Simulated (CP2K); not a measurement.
# A workflow on CH5NOSi (SMILES [H]/N=C(/O)[SiH3]), part 2 of 2

CP2K 2026.2.

## Step 5: Energy and forces at GFN2-xTB (run 4)

gas.inp reads:

```
&global
  project_name gas
  run_type ENERGY_FORCE
  print_level MEDIUM
&end global

&force_eval
  method Quickstep
  &dft
    charge 0
    multiplicity 1
    &qs
      method XTB
      eps_default 1.0E-10
      &xtb
        gfn_type TBLITE
        &tblite
          method GFN2
        &end tblite
        check_atomic_charges F
      &end xtb
    &end qs
    ! isolated system
    &poisson
      periodic NONE
      poisson_solver ANALYTIC
    &end poisson
    &scf
      scf_guess ATOMIC
      eps_scf 1.0E-07
      max_scf 150
      added_mos 8
      &diagonalization
        algorithm STANDARD
      &end diagonalization
      &mixing
        method DIRECT_P_MIXING
        alpha 0.4
      &end mixing
      &smear ON
        method FERMI_DIRAC
        electronic_temperature [K] 300
      &end smear
    &end scf
    ! extra output
    &print
      &moments
        periodic F
        reference COM
        max_moment 1
      &end moments
      &mo ON
        energies T
        occupation_numbers T
        ndigits 6
        &each
          qs_scf 0
        &end each
        add_last NUMERIC
      &end mo
      &hirshfeld OFF
      &end hirshfeld
    &end print
  &end dft
  &subsys
    ! vacuum box
    &cell
      abc [angstrom] 16.4 16.7 15.6
      periodic NONE
    &end cell
    &coord
      SCALED T
      N    0.55641168   0.62907581   0.43502186
      C    0.54761473   0.58379257   0.49929686
      O    0.59680924   0.59539198   0.56680904
      Si   0.41948527   0.43211102   0.53788199
      H    0.51785863   0.61809976   0.38565327
      H    0.63346351   0.63956743   0.55426353
      H    0.36653649   0.42350982   0.46280699
      H    0.46890966   0.36043257   0.55116660
      H    0.37266698   0.45279305   0.61434673
    &end coord
  &end subsys
  &print
    &forces ON
    &end forces
  &end print
&end force_eval
```

Started as:

```console
$ OMP_NUM_THREADS=1 cp2k.psmp -i gas.inp -o gas.out
```

Output:

```text
CP2K| version string:                                       CP2K version 2026.2
[...]
 GLOBAL| Method name                                                        CP2K
[...]
 GLOBAL| Run type                                                   ENERGY_FORCE
[...]
                             - Atoms:                                          9
[...]
                             - Spherical basis functions:                     26
[...]
 Number of electrons:                                                         24
[...]
  *** SCF run converged in    77 steps ***
[...]
  Fermi energy:                                                -0.30260045763622
[...]
 TB_DIPOLE| Moment [Debye]         -1.13825989      -1.29127057       0.19939967
 TB_DIPOLE| Derivative [a.u.]       0.00000000       0.00000000       0.00000000
[...]
 ENERGY| Total FORCE_EVAL ( QS ) energy [hartree]            -13.263941677473989
 FORCES| Atomic forces [hartree/bohr]
 FORCES|   Atom     x               y               z               |f|
 FORCES|      1 -1.46820708E-02 -1.49264323E-02 -2.19454192E-04   2.09382364E-02
 FORCES|      2  4.96717195E-03 -1.27250524E-03  1.06093662E-02   1.17834935E-02
 FORCES|      3 -1.14002250E-02 -8.46582624E-03 -5.52937166E-03   1.52384151E-02
 FORCES|      4  9.63762342E-03  1.17423218E-02 -3.33048344E-03   1.55517853E-02
 FORCES|      5  2.68127683E-03  3.78267053E-03 -1.80130770E-03   4.97418850E-03
 FORCES|      6  9.95894405E-04 -4.65025381E-05  1.78868976E-03   2.04777420E-03
 FORCES|      7  3.28612099E-03  3.12698741E-03  5.03758541E-04   4.56403484E-03
 FORCES|      8  1.98257210E-03  3.32644185E-03 -8.31376604E-04   3.96068108E-03
 FORCES|      9  2.53163602E-03  2.73284474E-03 -1.18982093E-03   3.91066428E-03
 FORCES| Sum    -4.33680869E-17 -2.55871713E-17 -7.63278329E-17
 FORCES| Total atomic force                                       9.14408682E-17
[...]
```

Run time: 0.32 s. Hardware: 1 thread of Arm Neoverse V2, shared host.

## Step 6: Energy and gradient at GFN2-xTB (run 5)

calc.inp reads:

```
&GLOBAL
 PROJECT calc
 RUN_TYPE ENERGY_FORCE
 PRINT_LEVEL MEDIUM
&END GLOBAL

&FORCE_EVAL
 METHOD QS
 &DFT
  ! Quickstep
  &QS
   METHOD XTB
   EPS_DEFAULT 1.0E-10
   &XTB
    GFN_TYPE TBLITE
    &TBLITE
     METHOD GFN2
    &END TBLITE
    CHECK_ATOMIC_CHARGES F
   &END XTB
  &END QS
  &POISSON
   PERIODIC NONE
   POISSON_SOLVER ANALYTIC
  &END POISSON
  &SCF
   SCF_GUESS ATOMIC
   EPS_SCF 1.0E-07
   MAX_SCF 150
   ADDED_MOS 8
   &DIAGONALIZATION
    ALGORITHM STANDARD
   &END DIAGONALIZATION
   &MIXING
    METHOD DIRECT_P_MIXING
    ALPHA 0.4
   &END MIXING
   &SMEAR ON
    METHOD FERMI_DIRAC
    ELECTRONIC_TEMPERATURE [K] 300
   &END SMEAR
  &END SCF
  ! extra output
  &PRINT
   &MOMENTS
    PERIODIC F
    REFERENCE COM
    MAX_MOMENT 1
   &END MOMENTS
   &MO ON
    ENERGIES T
    OCCUPATION_NUMBERS T
    NDIGITS 6
    &EACH
     QS_SCF 0
    &END EACH
    ADD_LAST NUMERIC
   &END MO
   &HIRSHFELD OFF
   &END HIRSHFELD
  &END PRINT
 &END DFT
 ! structure
 &SUBSYS
  &CELL
   ABC 16.7 17 15.7
   PERIODIC NONE
  &END CELL
  &COORD
   SCALED T
   N    0.56438653   0.63744182   0.43269704
   C    0.55574760   0.59295771   0.49656264
   O    0.60405838   0.60435241   0.56364481
   Si   0.41194341   0.42266524   0.54037939
   H    0.52652605   0.62665947   0.38364290
   H    0.64005419   0.64774829   0.55117920
   H    0.35994581   0.41421582   0.46578258
   H    0.46047994   0.35225171   0.55357939
   H    0.36596617   0.44298229   0.61635710
  &END COORD
 &END SUBSYS
 ! extra output
 &PRINT
  &FORCES ON
  &END FORCES
 &END PRINT
&END FORCE_EVAL
```

Started as:

```console
$ OMP_NUM_THREADS=1 cp2k.psmp -i calc.inp > calc.out 2>&1
```

Output:

```text
CP2K| version string:                                       CP2K version 2026.2
 CP2K| Input file name                                                  calc.inp

[... 63 lines left out ...]
 xTB| tblite SCC mixer weight factor:                                  1.000E-02
[... 305 lines left out ...]
  Repulsive potential energy:                                   0.11823776828103
[... 2 lines left out ...]
  Non-self consistent dispersion energy:                        0.00000971857807
[... 4 lines left out ...]
  Total energy:                                               -13.24617463783922
[... 6 lines left out ...]
 *  \___/     SCF run NOT converged. To continue the calculation regardless,   *
 *    |             please set the keyword IGNORE_CONVERGENCE_FAILURE.         *
[... 5 lines left out ...]
 ===== Routine Calling Stack =====

            4 scf_env_do_scf
            3 qs_energies
            2 qs_forces
            1 CP2K

Program received signal SIGABRT: Process abort signal.

Backtrace for this error:
#0  0x462c7c9cf957 in ???
#1  0x462c9d284cac in __pthread_kill_implementation
#2  0x462c9d22bfb7 in raise
#3  0x462c9d215d37 in abort
#4  0x462c7d0a2d83 in ???
#5  0x462c7d0a4297 in ???
#6  0x462c7df799ab in ???
#7  0x462c7df83c7b in ???
#8  0x462c7ddf555b in ???
#9  0x462c7cc84d13 in ???
#10  0x462c7ca7a0cf in ???
#11  0x462c7d35745f in ???
#12  0x462c7d359d0b in ???
#13  0x462c7ca70db3 in ???
#14  0x462c7ca6ef13 in ???
#15  0x462c9d216573 in __libc_start_call_main
#16  0x462c9d216657 in __libc_start_main_impl
#17  0x462c7ca6f06f in ???
#18  0xffffffffffffffff in ???
```

It took 0.4 s on 1 thread of Arm Neoverse V2, shared host.

The iterations ended before the threshold was met.

## Step 7: Energy and forces at GFN2-xTB (run 6)

molecule.inp reads:

```
&FORCE_EVAL
    METHOD QS
    &DFT
        &QS
            METHOD XTB
            EPS_DEFAULT 1.0E-10
            &XTB
                GFN_TYPE TBLITE
                &TBLITE
                    METHOD GFN2
                &END TBLITE
                CHECK_ATOMIC_CHARGES F
            &END XTB
        &END QS
        &POISSON
            PERIODIC NONE
            POISSON_SOLVER ANALYTIC
        &END POISSON
        &SCF
            SCF_GUESS ATOMIC
            EPS_SCF 1.0E-07
            MAX_SCF 150
            ADDED_MOS 8
            &DIAGONALIZATION
                ALGORITHM STANDARD
            &END DIAGONALIZATION
            &MIXING
                METHOD DIRECT_P_MIXING
                ALPHA 0.4
            &END MIXING
            &SMEAR ON
                METHOD FERMI_DIRAC
                ELECTRONIC_TEMPERATURE [K] 300
            &END SMEAR
        &END SCF
        &PRINT
            &MOMENTS
                PERIODIC F
                REFERENCE COM
                MAX_MOMENT 1
            &END MOMENTS
            &MO ON
                ENERGIES T
                OCCUPATION_NUMBERS T
                NDIGITS 6
                &EACH
                    QS_SCF 0
                &END EACH
                ADD_LAST NUMERIC
            &END MO
            &HIRSHFELD OFF
            &END HIRSHFELD
        &END PRINT
    &END DFT
    &SUBSYS
        &CELL
            ABC 17.3 17.7 15.8
            PERIODIC NONE
        &END CELL
        &COORD
            SCALED T
            N    0.57950465   0.65244992   0.42768085
            C    0.57116535   0.60972506   0.49114225
            O    0.61780061   0.62066912   0.55779984
            Si   0.39764621   0.40528003   0.54556598
            H    0.54295725   0.64209398   0.37893718
            H    0.65254801   0.66234879   0.54541313
            H    0.34745199   0.39716477   0.47144130
            H    0.44449939   0.33765121   0.55868244
            H    0.35326355   0.42479359   0.62106282
        &END COORD
    &END SUBSYS
    &PRINT
        &FORCES ON
        &END FORCES
    &END PRINT
&END FORCE_EVAL

&GLOBAL
    PROJECT_NAME molecule
    RUN_TYPE ENERGY_FORCE
    PRINT_LEVEL MEDIUM
&END GLOBAL
```

Started as:

```console
$ OMP_NUM_THREADS=1 cp2k.psmp -i molecule.inp > molecule.out 2>&1
```

Output:

```text
CP2K| version string:                                       CP2K version 2026.2
 CP2K| Input file name                                              molecule.inp

[... 63 lines left out ...]
 xTB| tblite SCC mixer weight factor:                                  1.000E-02
[... 305 lines left out ...]
  Repulsive potential energy:                                   0.11823766737205
[... 2 lines left out ...]
  Non-self consistent dispersion energy:                        0.00001052313836
[... 4 lines left out ...]
  Total energy:                                               -13.23687063221940
[... 6 lines left out ...]
 *  \___/     SCF run NOT converged. To continue the calculation regardless,   *
 *    |             please set the keyword IGNORE_CONVERGENCE_FAILURE.         *
[... 5 lines left out ...]
 ===== Routine Calling Stack =====

            4 scf_env_do_scf
            3 qs_energies
            2 qs_forces
            1 CP2K

Program received signal SIGABRT: Process abort signal.

Backtrace for this error:
#0  0x4b6c97a1f957 in ???
#1  0x4b6cb82d4cac in __pthread_kill_implementation
#2  0x4b6cb827bfb7 in raise
#3  0x4b6cb8265d37 in abort
#4  0x4b6c980f2d83 in ???
#5  0x4b6c980f4297 in ???
#6  0x4b6c98fc99ab in ???
#7  0x4b6c98fd3c7b in ???
#8  0x4b6c98e4555b in ???
#9  0x4b6c97cd4d13 in ???
#10  0x4b6c97aca0cf in ???
#11  0x4b6c983a745f in ???
#12  0x4b6c983a9d0b in ???
#13  0x4b6c97ac0db3 in ???
#14  0x4b6c97abef13 in ???
#15  0x4b6cb8266573 in __libc_start_call_main
#16  0x4b6cb8266657 in __libc_start_main_impl
#17  0x4b6c97abf06f in ???
#18  0xffffffffffffffff in ???
```

Wall time 0.4 s (1 thread of Arm Neoverse V2, shared host).

The run stopped without converging.

## Step 8: What came out

What follows sums up all 2 parts.

| quantity | value |
| --- | --- |
| run 1, GFN2-xTB: total energy | -13.37970 Eh |
| run 1, GFN2-xTB: dipole moment (from atomic charges alone) | 1.10 D |
| run 1, GFN2-xTB: HOMO energy | -9.95 eV |
| run 1, GFN2-xTB: LUMO energy | -6.56 eV |
| run 1, GFN2-xTB: HOMO–LUMO gap | 3.40 eV |
| run 1, GFN2-xTB: largest force on an atom | 0.021 eV/Å |
| run 2, GFN2-xTB: total energy | -13.34470 Eh |
| run 2, GFN2-xTB: dipole moment (from atomic charges alone) | 1.14 D |
| run 2, GFN2-xTB: HOMO energy | -9.53 eV |
| run 2, GFN2-xTB: LUMO energy | -6.31 eV |
| run 2, GFN2-xTB: HOMO–LUMO gap | 3.23 eV |
| run 2, GFN2-xTB: largest force on an atom | 2.341 eV/Å |
| run 3, GFN2-xTB: total energy | -13.29759 Eh |
| run 3, GFN2-xTB: dipole moment (from atomic charges alone) | 1.32 D |
| run 3, GFN2-xTB: HOMO energy | -9.02 eV |
| run 3, GFN2-xTB: LUMO energy | -7.32 eV |
| run 3, GFN2-xTB: HOMO–LUMO gap | 1.70 eV |
| run 3, GFN2-xTB: largest force on an atom | 1.851 eV/Å |
| run 4, GFN2-xTB: total energy | -13.26394 Eh |
| run 4, GFN2-xTB: dipole moment (from atomic charges alone) | 1.73 D |
| run 4, GFN2-xTB: HOMO energy | -8.61 eV |
| run 4, GFN2-xTB: LUMO energy | -7.86 eV |
| run 4, GFN2-xTB: HOMO–LUMO gap | 0.75 eV |
| run 4, GFN2-xTB: largest force on an atom | 1.077 eV/Å |
| run 5, GFN2-xTB | no result (not converged) |
| run 6, GFN2-xTB | no result (not converged) |

What this shows: One bond (run 4, GFN2-xTB) is far stretched, which a spin-restricted single reference describes badly. One bond (run 3, GFN2-xTB) is far stretched, which a spin-restricted single reference describes badly. The dipole (run 1, GFN2-xTB) comes from point charges on the atoms alone, without atomic dipoles, so it is partial. The dipole (run 2, GFN2-xTB) comes from point charges on the atoms alone, without atomic dipoles, so it is partial. The dipole (run 3, GFN2-xTB) comes from point charges on the atoms alone, without atomic dipoles, so it is partial. The dipole (run 4, GFN2-xTB) comes from point charges on the atoms alone, without atomic dipoles, so it is partial. 2 of the 6 runs did not end normally.
